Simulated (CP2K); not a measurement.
# CH3FOSn (SMILES F[CH]1[O][SnH2]1) at IPEA1-xTB

Aim: the energy difference between two shapes of CH3FOSn at IPEA1-xTB, from 2 runs. 

The results are computed with CP2K 2026.2.

2 further runs of the same task are left out: 2 set aside as unsound or not needed.

## Step 1: The system as given

The species is CH3FOSn (7 atoms), meant as a singlet with charge 0. SMILES: `F[CH]1[O][SnH2]1`. Geometry: a rough force-field guess.

Bond lengths: F1–C2 1.389 Å, C2–O3 1.375 Å, C2–Sn4 2.071 Å, O3–Sn4 2.007 Å, C2–H5 1.116 Å, Sn4–H6 1.822 Å, Sn4–H7 1.727 Å. Some angles: F1–C2–O3 111.2°, F1–C2–Sn4 118.5°, O3–C2–Sn4 67.8°, C2–O3–Sn4 72.8°, C2–Sn4–O3 39.4°, F1–C2–H5 117.4°, O3–C2–H5 112.9°, Sn4–C2–H5 118.2°, C2–Sn4–H6 116.8°, C2–Sn4–H7 121.0°.

## Step 2: Energy and forces at IPEA1-xTB

Input file qs.inp:

```
&GLOBAL
  PROJECT qs
  RUN_TYPE ENERGY_FORCE
  PRINT_LEVEL MEDIUM
&END GLOBAL
&FORCE_EVAL
  METHOD QS
  &DFT
    &QS
      METHOD XTB
      EPS_DEFAULT 1.0E-10
      &XTB
        GFN_TYPE TBLITE
        &TBLITE
          METHOD IPEA1
        &END TBLITE
        CHECK_ATOMIC_CHARGES F
      &END XTB
    &END QS
    # no periodic images
    &POISSON
      PERIODIC NONE
      POISSON_SOLVER ANALYTIC
    &END POISSON
    &SCF
      SCF_GUESS ATOMIC
      EPS_SCF 1.0E-06
      MAX_SCF 150
      ADDED_MOS 2
      &DIAGONALIZATION
        ALGORITHM STANDARD
      &END DIAGONALIZATION
      &MIXING
        METHOD DIRECT_P_MIXING
        ALPHA 0.4
      &END MIXING
      &SMEAR ON
        METHOD FERMI_DIRAC
        ELECTRONIC_TEMPERATURE [K] 300
      &END SMEAR
    &END SCF
    &PRINT
      &MOMENTS
        PERIODIC F
        REFERENCE COM
        MAX_MOMENT 1
      &END MOMENTS
      &MO ON
        ENERGIES T
        OCCUPATION_NUMBERS T
        NDIGITS 6
        &EACH
          QS_SCF 0
        &END EACH
        ADD_LAST NUMERIC
      &END MO
      &HIRSHFELD OFF
      &END HIRSHFELD
    &END PRINT
  &END DFT
  # atoms, cell and kinds
  &SUBSYS
    # vacuum box
    &CELL
      ABC 12.2 10.5 11.9
      PERIODIC NONE
    &END CELL
    &COORD
      SCALED T
      F    0.54884426   0.41463333   0.66588655
      C    0.58312295   0.45591905   0.56074370
      O    0.54048361   0.38071905   0.47684454
      Sn   0.47271311   0.55389048   0.46073529
      H    0.67231967   0.47575714   0.54952521
      H    0.32768033   0.53081429   0.49122269
      H    0.51287705   0.61928095   0.33411345
    &END COORD
  &END SUBSYS
  # extra output
  &PRINT
    &FORCES ON
    &END FORCES
  &END PRINT
&END FORCE_EVAL
```

Launch:

```sh
$ OMP_NUM_THREADS=1 cp2k.psmp qs.inp > qs.out
```

Output:

```text
CP2K| version string:                                       CP2K version 2026.2
 CP2K| Input file name                                                    qs.inp

 GLOBAL| Basis set file name                                           BASIS_SET
 GLOBAL| Potential file name                                           POTENTIAL
 GLOBAL| Coordinate file name                                      __STD_INPUT__
 GLOBAL| Method name                                                        CP2K
 GLOBAL| Project name                                                         qs
 GLOBAL| Run type                                                   ENERGY_FORCE
 GLOBAL| FFT library                                                       FFTW3
 GLOBAL| Diagonalization library                                       ScaLAPACK
 GLOBAL| Global print level                                               MEDIUM
 GLOBAL| Total number of message passing processes                             1
 GLOBAL| Number of threads for this process                                    1
 GLOBAL| CPU model name                                                  UNKNOWN

 CELL| Volume [angstrom^3]:                                          1524.390000
 CELL| Vector a [angstrom]:      12.200     0.000     0.000   |a| =    12.200000
 CELL| Vector b [angstrom]:       0.000    10.500     0.000   |b| =    10.500000
 CELL| Vector c [angstrom]:       0.000     0.000    11.900   |c| =    11.900000
 CELL| Angle (b,c), alpha [degree]:                                    90.000000
 CELL| Angle (a,c), beta  [degree]:                                    90.000000
 CELL| Angle (a,b), gamma [degree]:                                    90.000000
 CELL| Numerically orthorhombic:                                             YES
 CELL| Periodicity                                                          NONE

 GENERATE|  Preliminary Number of Bonds generated:                             0
 GENERATE|  Achieved consistency in connectivity generation.

                  #####   #####        #     #   #     #       #
                 #     # #     #      #    ##### #     #   # #####  ####
                 #     # #           #       #   ###   #       #   #    #
                 #     #  #####     #        #   #  #  #   #   #   ######
                 #   # #       #   #         #   #   # #   #   #   #
                 #    #  #     #  #          #   #  #  # # #   #    #   #
                  #### #  #####  #           #   ###   ##  #   #     ###

                                   IPEA1-xTB
                                 Version 0.0

 xTB| Parameter file                                             xTB1_parameters
 xTB| Basis expansion STO-NG                                                   6
 xTB| Basis expansion STO-NG for Hydrogen                                      4
 xTB| Repulsive pair potential accuracy                               0.1000E-09
 xTB| Repulsive enhancement factor                                      0.000000
 xTB| Halogen interaction potential                                            T
 xTB| Halogen interaction potential cutoff radius                         20.000
 xTB| Nonbonded interactions                                                   F
 xTB| vdW potential type:                                              DFTD3(BJ)
 xTB| D3 Dispersion: Parameter                                         dftd3.dat
 xTB| Huckel constants ks kp kd                        1.850     2.250     2.000
 xTB| Huckel constants ksp k2sh                                  2.080     2.850
 xTB| Mataga-Nishimoto exponent                                            2.000
 xTB| Repulsion potential exponent                                         1.500
 xTB| Coordination number scaling kcn(s) kcn(p) kc     0.006    -0.003    -0.005
 xTB| Electronegativity scaling                                           -0.007
 xTB| Halogen potential scaling kxr kx2                          1.300     0.440
 xTB| SCC mixer:                                                       AUTO
 xTB| tblite accuracy:                                                 1.000E+00
 xTB| tblite SCC mixer damping:                                            0.400
 xTB| tblite SCC mixer iterations:                                           250
 xTB| tblite SCC mixer memory:                                               250
 xTB| tblite SCC mixer solver:                                         GVD
 xTB| tblite SCC mixer omega0:                                         1.000E-02
 xTB| tblite SCC mixer min weight:                                     1.000E+00
 xTB| tblite SCC mixer max weight:                                     1.000E+05
 xTB| tblite SCC mixer weight factor:                                  1.000E-02

 ATOMIC KIND INFORMATION

  1. Atomic kind: F                                     Number of atoms:       1

     Orbital Basis Set                                                 F _STO-9G

       Number of orbital shell sets:                                           3
       Number of orbital shells:                                               3
       Number of primitive Cartesian functions:                               21
       Number of Cartesian basis functions:                                    5
       Number of spherical basis functions:                                    5
       Norm type:                                                              3

     AE Potential information for                                       Fluorine
       Gaussian exponent of the core charge distribution:               3.858025
       Electronic configuration (s p d ...):                       2   5   0   0

[... 128 lines left out ...]
 Number of orbital functions:                                                 30
 Number of independent orbital functions:                                     30

 SCF WAVEFUNCTION OPTIMIZATION

  Step     Update method      Time    Convergence         Total energy    Change
  ------------------------------------------------------------------------------
     1 TBLite/Diag 0.40E+00    0.0     2.37292722       -18.2984113120 -1.83E+01
     2 TBLite/Diag 0.40E+00    0.0     2.32332233       -12.7095794972  5.59E+00
     3 TBLite/Diag 0.40E+00    0.0     0.33133887       -14.7262185284 -2.02E+00
     4 TBLite/Diag 0.40E+00    0.0     0.36198425       -16.4226490349 -1.70E+00
     5 TBLite/Diag 0.40E+00    0.0     0.21774262       -15.9412988296  4.81E-01
     6 TBLite/Diag 0.40E+00    0.0     0.08697358       -16.2320194910 -2.91E-01
     7 TBLite/Diag 0.40E+00    0.0     0.32333130       -16.5621956572 -3.30E-01
     8 TBLite/Diag 0.40E+00    0.0     0.01173145       -16.5545805789  7.62E-03
     9 TBLite/Diag 0.40E+00    0.0     0.28444398       -16.4090866922  1.45E-01
    10 TBLite/Diag 0.40E+00    0.0     0.16113136       -16.5791438587 -1.70E-01
    11 TBLite/Diag 0.40E+00    0.0     0.04964438       -16.5819660209 -2.82E-03
    12 TBLite/Diag 0.40E+00    0.0     0.01327636       -16.5827707956 -8.05E-04
    13 TBLite/Diag 0.40E+00    0.0     0.00232610       -16.5827970883 -2.63E-05
    14 TBLite/Diag 0.40E+00    0.0     0.00187691       -16.5827879456  9.14E-06
    15 TBLite/Diag 0.40E+00    0.0     0.00169012       -16.5827996348 -1.17E-05
    16 TBLite/Diag 0.40E+00    0.0     0.00011351       -16.5827997618 -1.27E-07
    17 TBLite/Diag 0.40E+00    0.0     0.00007677       -16.5827998239 -6.21E-08
    18 TBLite/Diag 0.40E+00    0.0     0.00004761       -16.5827998333 -9.37E-09
    19 TBLite/Diag 0.40E+00    0.0     0.00000895       -16.5827998335 -2.14E-10
    20 TBLite/Diag 0.40E+00    0.0     0.00000049       -16.5827998335 -1.40E-12

  *** SCF run converged in    20 steps ***

  Core Hamiltonian energy:                                    -16.67599259968379
  Repulsive potential energy:                                   0.06527219439094
  Electrostatic energy:                                         0.02954070513248
  Self-consistent dispersion energy:                            0.00000000000000
  Non-self consistent dispersion energy:                       -0.00162013332487
  Correction for halogen bonding:                               0.00000000000000
  Electronic entropic energy:                                  -0.00000000000000
  Fermi energy:                                                -0.30774588008642

  Total energy:                                               -16.58279983348525
  Total energy (extrapolated to T->0):                        -16.58279983348525

 MULLIKEN POPULATION ANALYSIS

  # Atom   Element   Kind        Atomic population                    Net charge
       1     F          1                 7.167948                     -0.167948
       2     C          2                 3.823909                      0.176091
       3     O          3                 6.312725                     -0.312725
       4     Sn         4                 3.882927                      0.117073
       5     H          5                 0.915702                      0.084298
       6     H          5                 0.955653                      0.044347
       7     H          5                 0.941136                      0.058864
 # Total charge                          24.000000                     -0.000000

 TB_DIPOLE| Dipole type                                             non-periodic
 TB_DIPOLE| Ref. Point [Bohr]      11.43822082      10.21085781      11.07374675
 TB_DIPOLE| Moment [a.u.]          -0.04100022       1.12168082      -0.46096386
 TB_DIPOLE| Moment [Debye]         -0.10421215       2.85102800      -1.17165316
 TB_DIPOLE| Derivative [a.u.]       0.00000000       0.00000000       0.00000000

 MO| EIGENVALUES AND OCCUPATION NUMBERS
 MO|
 MO|  Index      Eigenvalue [a.u.]        Eigenvalue [eV]             Occupation
 MO|      1              -1.053642             -28.671058               2.000000
 MO|      2              -0.998931             -27.182303               2.000000
 MO|      3              -0.877002             -23.864448               2.000000
[... 26 lines of this table left out ...]
 MO|     30              15.230584             414.445260               0.000000
 MO| Sum:                                                              24.000000
 MO| E(Fermi):           -0.307746 a.u.         -8.374191 eV
 MO| Band gap:            0.139495 a.u.          3.795861 eV

 ENERGY| Total FORCE_EVAL ( QS ) energy [hartree]            -16.582799833485247

 FORCES| Atomic forces [hartree/bohr]
 FORCES|   Atom     x               y               z               |f|
 FORCES|      1  2.17332232E-02  1.60218551E-02 -2.77486148E-02   3.87171597E-02
 FORCES|      2  1.50795403E-02 -1.99440698E-02  3.90691229E-03   2.53065687E-02
 FORCES|      3  1.71470924E-02 -3.31016087E-02  2.44993080E-03   3.73596231E-02
[... 4 lines of this table left out ...]
 FORCES| Sum     3.46944695E-18  2.15105711E-16  1.80411242E-16
 FORCES| Total atomic force                                       2.80768089E-16

 MEMORY| Estimated peak process memory [MiB]                                 143

 -------------------------------------------------------------------------------
 ----                             MULTIGRID INFO                            ----
 -------------------------------------------------------------------------------
 total grid count     :          8190              cutoff [a.u.]            1.00

 -------------------------------------------------------------------------------
 -                                                                             -
 -                                T I M I N G                                  -
 -                                                                             -
 -------------------------------------------------------------------------------
 SUBROUTINE                       CALLS  ASD         SELF TIME        TOTAL TIME
                                MAXIMUM       AVERAGE  MAXIMUM  AVERAGE  MAXIMUM
 CP2K                                 1  1.0    0.002    0.002    0.036    0.036
 qs_forces                            1  2.0    0.000    0.000    0.027    0.027
 qs_energies                          1  3.0    0.000    0.000    0.024    0.024
 scf_env_do_scf                       1  4.0    0.000    0.000    0.021    0.021
 scf_env_do_scf_inner_loop           20  5.0    0.001    0.001    0.021    0.021
 qs_scf_new_mos                      20  6.0    0.000    0.000    0.017    0.017
 cp_dbcsr_plus_fm_fm_t               22  7.9    0.000    0.000    0.010    0.010
 calculate_dm_sparse                 21  7.0    0.000    0.000    0.009    0.009
 dbcsr_multiply_generic              22  8.9    0.000    0.000    0.007    0.007
 qs_init_subsys                       1  2.0    0.001    0.001    0.006    0.006
 make_m2s                            44  9.9    0.000    0.000    0.004    0.004
 copy_dbcsr_to_fm                    41  7.4    0.000    0.000    0.003    0.003
 eigensolver                         21  7.0    0.001    0.001    0.003    0.003
 dbcsr_complete_redistribute         85  9.2    0.002    0.002    0.003    0.003
 qs_diis_b_step                      19  7.0    0.000    0.000    0.003    0.003
 -------------------------------------------------------------------------------

 -------------------------------------------------------------------------------
```

Run time: 0.22 s. Hardware: 1 thread of Arm Neoverse V2, shared host.

(Part 1 of 2 ends here.)
